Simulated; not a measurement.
The system is Hf2Pd2Se2Br2O3.

```
Hf Pd Se Br O
1.0
     7.58666   -1.70971   -1.17576
     7.58666    1.70971   -1.17576
    -2.02446    0.00000   13.05155
Hf Pd Se Br O
2 2 2 2 3
Direct
  0.94514 0.94514 0.06144
  0.60628 0.60628 0.28309
  0.17920 0.17920 0.50964
  0.32286 0.32286 0.74307
  0.92232 0.92232 0.84566
  0.78991 0.78991 0.58800
  0.58645 0.58645 0.04520
  0.24604 0.24604 0.28651
  0.59701 0.59701 0.42127
  0.38554 0.38554 0.07302
  0.03094 0.03094 0.22169
```

The cell was built by a generator and needn't be a form met in nature.

```yaml
Program: an electronic-structure code
Task: relaxation of cell and atoms
Functional: PBEsol
Potentials_or_basis: all-electron PAW datasets made for the crystal
k_mesh: 5 × 5 × 2
Occupations: fermi-dirac, width 0.05 eV
Spin: no spin polarisation
```

At the start: volume 30.04 Å³/atom.

Question: How do energy, volume and symmetry change on relaxing?

Answer: Over 16 steps the energy falls by 16.3 meV/atom and the volume is 25.04 Å³/atom (-16.6 %); space group Cm (No. 8, to 0.05 Å).

Step by step:
| step | energy change (eV) | largest force (eV/Å) | volume (Å³) |
| --- | --- | --- | --- |
| 1 | 0.0000 | 0.3514 | 330.44 |
| 2 | -0.0792 | 0.5794 | 316.36 |
| 3 | -0.1259 | 0.2754 | 317.71 |
| 4 | -0.1401 | 0.3878 | 315.54 |
| 5 | -0.1416 | 0.4567 | 311.35 |
| 6 | -0.1554 | 0.0857 | 312.03 |
| 7 | -0.1570 | 0.0330 | 311.05 |
| 8 | -0.1580 | 0.0108 | 309.36 |
| 9 | -0.1596 | 0.0608 | 303.92 |
| 10 | -0.1627 | 0.1530 | 292.33 |
| 11 | -0.1676 | 0.1760 | 280.35 |
| 12 | -0.1723 | 0.1331 | 267.77 |
| 13 | -0.1742 | 0.1200 | 273.31 |
| 14 | -0.1792 | 0.0264 | 274.56 |
| 15 | -0.1794 | 0.0085 | 275.46 |
| 16 | -0.1791 | 0.0084 | 275.46 |

Final structure:
```
Hf Pd Se Br O
1.0
     6.36867   -1.68828   -1.52387
     6.36867    1.68828   -1.52387
    -2.25225    0.00000   13.34871
Hf Pd Se Br O
2 2 2 2 3
Direct
  0.93262 0.93262 0.05239
  0.61032 0.61032 0.29342
  0.16648 0.16648 0.49516
  0.32935 0.32935 0.73583
  0.94028 0.94028 0.85255
  0.80092 0.80092 0.58537
  0.60786 0.60786 0.06991
  0.28012 0.28012 0.31899
  0.56670 0.56670 0.41114
  0.35555 0.35555 0.04583
  0.02149 0.02149 0.21800
```

Caveat: the volume moved by over 15 %.

Timing: the PBEsol cell relaxation behind this (11 atoms in its input) took 28 min of wall time on 8 threads of AMD EPYC 7R43 (Zen 3), with a peak memory of 7.8 GiB. The command was `dft run input.yaml --threads 8 --pin off --max-ram 24576MiB --backend cpu --events-out ev --progress --plain --runs-dir out`. The host was shared with other jobs. The program was a development build.
